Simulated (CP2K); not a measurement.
**C4H9Al (SMILES C=[C](C)[AlH][CH3]): GFN2-xTB**

What is the energy difference between two shapes of C4H9Al at GFN2-xTB? 

The calculation is run with CP2K 2026.2.

1 further run of the same task is left out (it didn't finish).

**1. The structure to begin with**

C4H9Al: 14 atoms, total charge 0, spin state singlet. SMILES: `C=[C](C)[AlH][CH3]`. The shape comes from a force field and isn't a relaxed structure. This is one conformer, not always the lowest.

Bond lengths: C1–C2 1.319 Å, C2–C3 1.520 Å, C2–Al4 2.028 Å, Al4–C5 1.969 Å, C1–H6 1.162 Å, C1–H7 1.048 Å, C3–H8 1.167 Å, C3–H9 1.046 Å, C3–H10 1.114 Å, Al4–H11 1.610 Å, C5–H12 1.112 Å, C5–H13 1.113 Å, C5–H14 1.098 Å. Some angles: C1–C2–C3 122.9°, C1–C2–Al4 117.6°, C3–C2–Al4 119.4°, C2–Al4–C5 119.6°, C2–C1–H6 116.9°, C2–C1–H7 125.5°, C2–C3–H8 108.0°, C2–C3–H9 109.1°, C2–C3–H10 108.7°, C2–Al4–H11 116.9°.

**2. Energy and gradient at GFN2-xTB**

The input, molecule.xyz:

```xyz
14

C     -1.319900     0.453900     1.767300
C     -0.656200     0.401500     0.628400
C     -0.969300     1.305000    -0.553000
Al     0.790000    -1.008100     0.447500
C      1.735900    -1.214400    -1.266700
H     -2.147700     1.264100     1.856500
H     -1.160000    -0.168900     2.594400
H      0.004700     1.425700    -1.183500
H     -1.754600     0.888100    -1.104700
H     -1.230400     2.318200    -0.169400
H      0.984200    -2.016400     1.686900
H      2.462600    -2.047700    -1.147000
H      2.247200    -0.245100    -1.462900
H      1.000700    -1.385100    -2.064800
```

The input, run.py:

```python
import numpy as np
from ase.io import read
from ase.calculators.cp2k import CP2K

atoms = read("molecule.xyz")
atoms.set_cell([14.6, 14.4, 14.7])
atoms.center()
cp2k_input = """
&FORCE_EVAL
  METHOD QUICKSTEP
  &DFT
    CHARGE 0
    MULTIPLICITY 1
    &QS
      METHOD XTB
      EPS_DEFAULT 1.0E-10
      &XTB
        GFN_TYPE TBLITE
        &TBLITE
          METHOD GFN2
        &END TBLITE
        CHECK_ATOMIC_CHARGES F
      &END XTB
    &END QS
    &POISSON
      PERIODIC NONE
      POISSON_SOLVER ANALYTIC
    &END POISSON
    &SCF
      SCF_GUESS ATOMIC
      EPS_SCF 1.0E-06
      MAX_SCF 150
      ADDED_MOS 4
      &DIAGONALIZATION
        ALGORITHM STANDARD
      &END DIAGONALIZATION
      &MIXING
        METHOD DIRECT_P_MIXING
        ALPHA 0.4
      &END MIXING
      &SMEAR ON
        METHOD FERMI_DIRAC
        ELECTRONIC_TEMPERATURE [K] 300
      &END SMEAR
    &END SCF
    &PRINT
      &MOMENTS
        PERIODIC F
        REFERENCE COM
        MAX_MOMENT 1
      &END MOMENTS
      &MO ON
        ENERGIES T
        OCCUPATION_NUMBERS T
        NDIGITS 6
        &EACH
          QS_SCF 0
        &END EACH
        ADD_LAST NUMERIC
      &END MO
      &HIRSHFELD OFF
      &END HIRSHFELD
    &END PRINT
  &END DFT
  &SUBSYS
  &END SUBSYS
&END FORCE_EVAL
"""
calc = CP2K(command="cp2k.psmp -s", label="run", inp=cp2k_input, basis_set=None, basis_set_file=None, potential_file=None, pseudo_potential=None, xc=None, cutoff=None, max_scf=None, charge=None, uks=False,
            force_eval_method=None, print_level="LOW", poisson_solver=None, stress_tensor=False)
atoms.calc = calc
e = atoms.get_potential_energy()
f = atoms.get_forces()
print(f"energy = {e:.6f} eV")
print("forces (eV/angstrom):")
for s, v in zip(atoms.get_chemical_symbols(), f):
    print(f"{s:2s} {v[0]:10.5f} {v[1]:10.5f} {v[2]:10.5f}")
```

Run with:

```sh
OMP_NUM_THREADS=1 python run.py
```

Output:

```text
energy = -384.761725 eV
forces (eV/angstrom):
C    -1.98313    2.44133   -0.60255
C     0.89507   -0.66372   -0.64653
C     2.60722    1.23492    0.96909
Al   -0.66033   -0.09679    0.55107
C     0.15748    0.24445    0.55400
H     1.11868   -1.34420    0.24747
H     0.23784   -0.64160    0.80073
H    -1.71719   -0.27006    0.74878
H    -0.88081   -0.37940   -0.93630
H    -0.00728   -0.61469   -0.43993
H    -0.04473    0.42095   -0.34326
H    -0.24750    0.50534   -0.61969
H     0.04499   -0.68461   -0.22791
H     0.47969   -0.15193   -0.05496
```

run.out:

```text
CP2K| version string:                                       CP2K version 2026.2
 CP2K| Input file name                                                   run.inp

 GLOBAL| Basis set file name                                           BASIS_SET
 GLOBAL| Potential file name                                           POTENTIAL
 GLOBAL| Coordinate file name                                      __STD_INPUT__
 GLOBAL| Method name                                                        CP2K
 GLOBAL| Project name                                                        run
 GLOBAL| Run type                                                   ENERGY_FORCE
 GLOBAL| FFT library                                                       FFTW3
 GLOBAL| Diagonalization library                                       ScaLAPACK
 GLOBAL| Global print level                                                  LOW
 GLOBAL| Total number of message passing processes                             1
 GLOBAL| Number of threads for this process                                    1
 GLOBAL| CPU model name                                                  UNKNOWN

 GENERATE|  Preliminary Number of Bonds generated:                             0
 GENERATE|  Achieved consistency in connectivity generation.

 *** WARNING in qs_kind_types.F:2330 :: Information provided in the input ***
 *** file regarding BASIS for KIND <C> will be ignored!                   ***

 *** WARNING in qs_kind_types.F:2330 :: Information provided in the input ***
 *** file regarding BASIS for KIND <Al> will be ignored!                  ***

 *** WARNING in qs_kind_types.F:2330 :: Information provided in the input ***
 *** file regarding BASIS for KIND <H> will be ignored!                   ***

                  #####   #####        #     #   #     #       #
                 #     # #     #      #    ##### #     #   # #####  ####
                 #     # #           #       #   ###   #       #   #    #
                 #     #  #####     #        #   #  #  #   #   #   ######
                 #   # #       #   #         #   #   # #   #   #   #
                 #    #  #     #  #          #   #  #  # # #   #    #   #
                  #### #  #####  #           #   ###   ##  #   #     ###

                                   GFN2-xTB
                                 Version 0.0

 TOTAL NUMBERS AND MAXIMUM NUMBERS

  Total number of            - Atomic kinds:                                   3
                             - Atoms:                                         14
                             - Shell sets:                                    20
                             - Shells:                                        20
                             - Primitive Cartesian functions:                 70
                             - Cartesian basis functions:                     35
                             - Spherical basis functions:                     34

  Maximum angular momentum of the orbital basis functions:                     2

 SCF PARAMETERS         Density guess:                                    ATOMIC
                        --------------------------------------------------------
                        max_scf:                                             150
                        max_scf_history:                                       0
                        max_diis:                                              4
                        --------------------------------------------------------
                        eps_scf:                                        1.00E-06
                        eps_scf_history:                                0.00E+00
                        eps_diis:                                       1.00E-01
                        eps_eigval:                                     1.00E-05
                        --------------------------------------------------------
                        level_shift [a.u.]:                             0.000000
                        added MOs                                        20    0
                        --------------------------------------------------------
                        Mixing method:                           DIRECT_P_MIXING
                        --------------------------------------------------------
                        Smear method:                                FERMI_DIRAC
                        Electronic temperature [K]:                        300.0
                        Electronic temperature [a.u.]:                  9.50E-04
                        Accuracy threshold:                             1.00E-10
                        --------------------------------------------------------
                        No outer SCF

 Extrapolation method: initial_guess

 Number of electrons:                                                         28
 Number of occupied orbitals:                                                 14
 Number of molecular orbitals:                                                34

 Number of orbital functions:                                                 34
 Number of independent orbital functions:                                     34

 SCF WAVEFUNCTION OPTIMIZATION

  Step     Update method      Time    Convergence         Total energy    Change
  ------------------------------------------------------------------------------
     1 TBLite/Diag 0.40E+00    0.0     1.42154465       -12.4592344315 -1.25E+01
     2 TBLite/Diag 0.40E+00    0.0     1.36520524       -13.6308751627 -1.17E+00
     3 TBLite/Diag 0.40E+00    0.0     0.30305529       -14.0765950808 -4.46E-01
     4 TBLite/Diag 0.40E+00    0.0     0.09596122       -14.1308652994 -5.43E-02
     5 TBLite/Diag 0.40E+00    0.0     0.02238306       -14.1314331776 -5.68E-04
     6 TBLite/Diag 0.40E+00    0.0     0.01752194       -14.1357057475 -4.27E-03
     7 TBLite/Diag 0.40E+00    0.0     0.03119473       -14.1387187705 -3.01E-03
     8 TBLite/Diag 0.40E+00    0.0     0.02185755       -14.1396952574 -9.76E-04
     9 TBLite/Diag 0.40E+00    0.0     0.00519501       -14.1397172597 -2.20E-05
    10 TBLite/Diag 0.40E+00    0.0     0.00170831       -14.1397318591 -1.46E-05
    11 TBLite/Diag 0.40E+00    0.0     0.00064866       -14.1397338160 -1.96E-06
    12 TBLite/Diag 0.40E+00    0.0     0.00011651       -14.1397337485  6.75E-08
    13 TBLite/Diag 0.40E+00    0.0     0.00015503       -14.1397338445 -9.59E-08
    14 TBLite/Diag 0.40E+00    0.0     0.00002051       -14.1397338446 -1.54E-10
    15 TBLite/Diag 0.40E+00    0.0     0.00001637       -14.1397338453 -6.62E-10
    16 TBLite/Diag 0.40E+00    0.0     0.00000317       -14.1397338453 -3.72E-11
    17 TBLite/Diag 0.40E+00    0.0     0.00000174       -14.1397338453 -1.04E-11
    18 TBLite/Diag 0.40E+00    0.0     0.00000035       -14.1397338453 -3.06E-13

  *** SCF run converged in    18 steps ***

  Core Hamiltonian energy:                                    -14.38226432988260
  Repulsive potential energy:                                   0.21403062809846
  Electrostatic energy:                                         0.03576203707637
  Self-consistent dispersion energy:                           -0.00728089590287
  Non-self consistent dispersion energy:                        0.00001871529065
  Correction for halogen bonding:                               0.00000000000000
  Electronic entropic energy:                                  -0.00000000000000
  Fermi energy:                                                -0.24729564190684

  Total energy:                                               -14.13973384531998
  Total energy (extrapolated to T->0):                        -14.13973384531998

 TB_DIPOLE| Dipole type                                             non-periodic
 TB_DIPOLE| Ref. Point [Bohr]      13.65921951      12.99529114      13.79334303
 TB_DIPOLE| Moment [a.u.]           0.17518570       0.09588524      -0.51569314
 TB_DIPOLE| Moment [Debye]          0.44527760       0.24371595      -1.31076110
 TB_DIPOLE| Derivative [a.u.]       0.00000000       0.00000000       0.00000000

 MO| EIGENVALUES AND OCCUPATION NUMBERS
 MO|
 MO|  Index      Eigenvalue [a.u.]        Eigenvalue [eV]             Occupation
 MO|      1              -0.601172             -16.358731               2.000000
 MO|      2              -0.574279             -15.626938               2.000000
 MO|      3              -0.569130             -15.486816               2.000000
 MO|      4              -0.517578             -14.084015               2.000000
 MO|      5              -0.490262             -13.340700               2.000000
 MO|      6              -0.478553             -13.022083               2.000000
 MO|      7              -0.467419             -12.719113               2.000000
 MO|      8              -0.463001             -12.598903               2.000000
 MO|      9              -0.461192             -12.549683               2.000000
 MO|     10              -0.450866             -12.268690               2.000000
 MO|     11              -0.431188             -11.733212               2.000000
 MO|     12              -0.388341             -10.567300               2.000000
 MO|     13              -0.379076             -10.315171               2.000000
 MO|     14              -0.357278              -9.722034               2.000000
 MO|     15              -0.214370              -5.833294               0.000000
 MO|     16              -0.200896              -5.466667               0.000000
 MO|     17              -0.168259              -4.578556               0.000000
 MO|     18              -0.129422              -3.521760               0.000000
 MO|     19              -0.090372              -2.459153               0.000000
 MO|     20              -0.055185              -1.501660               0.000000
 MO|     21              -0.014165              -0.385453               0.000000
 MO|     22               0.089963               2.448006               0.000000
 MO|     23               0.111797               3.042161               0.000000
 MO|     24               0.140996               3.836702               0.000000
 MO|     25               0.152044               4.137317               0.000000
 MO|     26               0.174803               4.756633               0.000000
 MO|     27               0.197514               5.374626               0.000000
 MO|     28               0.221127               6.017180               0.000000
 MO|     29               0.306316               8.335272               0.000000
 MO|     30               0.339517               9.238716               0.000000
 MO|     31               0.448457              12.203146               0.000000
 MO|     32               0.616630              16.779355               0.000000
 MO|     33               0.673340              18.322506               0.000000
 MO|     34               0.905203              24.631821               0.000000
 MO| Sum:                                                              28.000000
 MO| E(Fermi):           -0.247296 a.u.         -6.729257 eV
 MO| Band gap:            0.142909 a.u.          3.888740 eV

 ENERGY| Total FORCE_EVAL ( QS ) energy [hartree]            -14.139733845319983

 -------------------------------------------------------------------------------
 -                                                                             -
 -                                T I M I N G                                  -
 -                                                                             -
 -------------------------------------------------------------------------------
 SUBROUTINE                       CALLS  ASD         SELF TIME        TOTAL TIME
                                MAXIMUM       AVERAGE  MAXIMUM  AVERAGE  MAXIMUM
 CP2K                                 1  1.0    0.031    0.031    0.081    0.081
 qs_forces                            1  2.0    0.000    0.000    0.040    0.040
 qs_energies                          1  3.0    0.000    0.000    0.037    0.037
 scf_env_do_scf                       1  4.0    0.000    0.000    0.033    0.033
 scf_env_do_scf_inner_loop           18  5.0    0.004    0.004    0.033    0.033
 qs_scf_new_mos                      18  6.0    0.000    0.000    0.019    0.019
 cp_dbcsr_plus_fm_fm_t               20  7.9    0.000    0.000    0.011    0.011
 calculate_dm_sparse                 19  7.0    0.000    0.000    0.010    0.010
 rebuild_ks_matrix                   19  6.8    0.000    0.000    0.008    0.008
 build_tblite_ks_matrix              19  7.8    0.008    0.008    0.008    0.008
 dbcsr_multiply_generic              20  8.9    0.000    0.000    0.008    0.008
 qs_ks_update_qs_env                 18  6.0    0.000    0.000    0.007    0.007
 read_input                           1  2.0    0.003    0.003    0.006    0.006
 copy_dbcsr_to_fm                    37  7.4    0.000    0.000    0.005    0.005
 dbcsr_complete_redistribute         77  9.2    0.003    0.003    0.004    0.004
 -------------------------------------------------------------------------------

 -------------------------------------------------------------------------------
```

Wall time 0.7 s (1 thread of Arm Neoverse V2, shared host).

(Part 1 of 2 ends here.)
